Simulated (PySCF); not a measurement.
# C2H3ClCuN (Cu(NCMe)Cl): the cost of one run

Computed with PySCF 2.14.0 and routines of our own; the level stands in each step. Atoms count from 0.

## (1) The system as given

8 atoms, charge 0, multiplicity 1; geometry from: GFN2-xTB.

## (2) Magnetic properties: GIAO PBE/def2-SVP Cu:def2-TZVP

Job settings and geometry (Å):

```
{"job": {"kind": "mag", "xc": "PBE", "basis": {"default": "def2-SVP", "Cu": "def2-TZVP"}}, "charge": 0, "multiplicity": 1}
Cu    -0.008020     0.014820    -2.614180
N     -0.009160     0.005710    -0.884940
C     -0.003110    -0.001180     0.268060
C      0.005080    -0.006910     1.692080
H      0.266740     0.984760     2.062310
H      0.737570    -0.729850     2.051720
H     -0.982680    -0.280330     2.063490
Cl    -0.006400     0.012980    -4.638540
```

Method: GIAO PBE/def2-SVP Cu:def2-TZVP magnetisability, rotational g tensor and spin-rotation constants, non-relativistic, gas phase.

Launch:

```sh
> OMP_NUM_THREADS=1 python excited_run.py task.json out
```

The driver reads the jobs from task.json and runs them one after another.

**Question.** How long does this first job take on 1 thread of Arm Neoverse V1, shared host, and how much memory does it need?

About 21 s, with a peak of 0.96 GiB.
